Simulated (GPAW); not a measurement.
A calculation with GPAW 26.7.0 of BIr (cli, structure from a POSCAR):

File POSCAR:

```
BIr
1.0
    2.7359300000      0.0000000000      0.0000000000
    0.0000000000      2.7359300000      0.0000000000
    0.0000000000      0.0000000000      2.7359300000
B Ir
1 1
Direct
    0.5000000000      0.5000000000      0.5000000000
    0.0000000000      0.0000000000      0.0000000000
```

Potentials or basis: GPAW PAW data sets (gpaw-data 1.2.1), pw.

The run is started by

```bash
$ OMP_NUM_THREADS=1 gpaw run POSCAR -p 'mode=PW(800),xc=PBE,kpts={size:(10,10,10),gamma:True},occupations={name:fermi-dirac,width:0.05},nbands=19,convergence={density:1e-05,energy:1e-05},maxiter=150,txt=gpaw.txt' --properties efs -w gs.gpw
```

The cell was built by a generator and needn't be a form met in nature.

Problem. Write the same calculation in another form: ASE script, structure typed inline.

Solution. As run:

Contents of run.py:

```python
from ase import Atoms
from ase.dft.bandgap import bandgap
from ase.io import write
from ase.units import Bohr, GPa
from gpaw import GPAW, PW
from gpaw.elf import elf_from_dft_calculation

atoms = Atoms(['B', 'Ir'],
              cell=[[2.73593, 0.0, 0.0],
                    [0.0, 2.73593, 0.0],
                    [0.0, 0.0, 2.73593]],
              scaled_positions=[[0.5, 0.5, 0.5],
                                [0.0, 0.0, 0.0]],
              pbc=True)

calc = GPAW(mode=PW(800),
            xc='PBE',
            kpts={'size': (10, 10, 10), 'gamma': True},
            occupations={'name': 'fermi-dirac', 'width': 0.05},
            nbands=19,
            convergence={'density': 1e-05, 'energy': 1e-05},
            maxiter=150,
            txt='gpaw.txt')
atoms.calc = calc
energy = atoms.get_potential_energy()
forces = atoms.get_forces()
stress = atoms.get_stress()
calc.write('gs.gpw')
write('result.traj', atoms)
print(f'Energy: {energy:.6f} eV')
print('Forces (eV/A):')
print(forces.round(4))
print('Stress (GPa):', (stress / GPa).round(3))
print('Fermi level:', round(calc.get_fermi_level(), 4), 'eV')
print(f'Gap: {bandgap(calc)[0]:.4f} eV, direct: {bandgap(calc, direct=True)[0]:.4f} eV')

# fields on the real-space grid
write('density.cube', atoms, data=calc.get_pseudo_density() * Bohr**3)
write('potential.cube', atoms, data=calc.get_electrostatic_potential())
write('elf.cube', atoms, data=elf_from_dft_calculation(calc).data)
```

Potentials or basis: GPAW PAW data sets (gpaw-data 1.2.1), pw.

Run with:

```sh
$ OMP_NUM_THREADS=1 python run.py
```

Both were run:

|  | cli, structure from a POSCAR | ASE script, structure typed inline |
| --- | --- | --- |
| Pressure | -0.4 GPa | -0.4 GPa |
| Band gap on the k mesh | none (metal or under the smearing width) | none (metal or under the smearing width) |

Keys that steer only the numerical path or the files written may differ.

Timing: of two timed runs behind this (PBE single point; inputs of 2 atoms), the shorter took 21 s of wall time and the longer 22 s, on one thread of Arm Neoverse V1. The hosts were shared, so the times are rough.
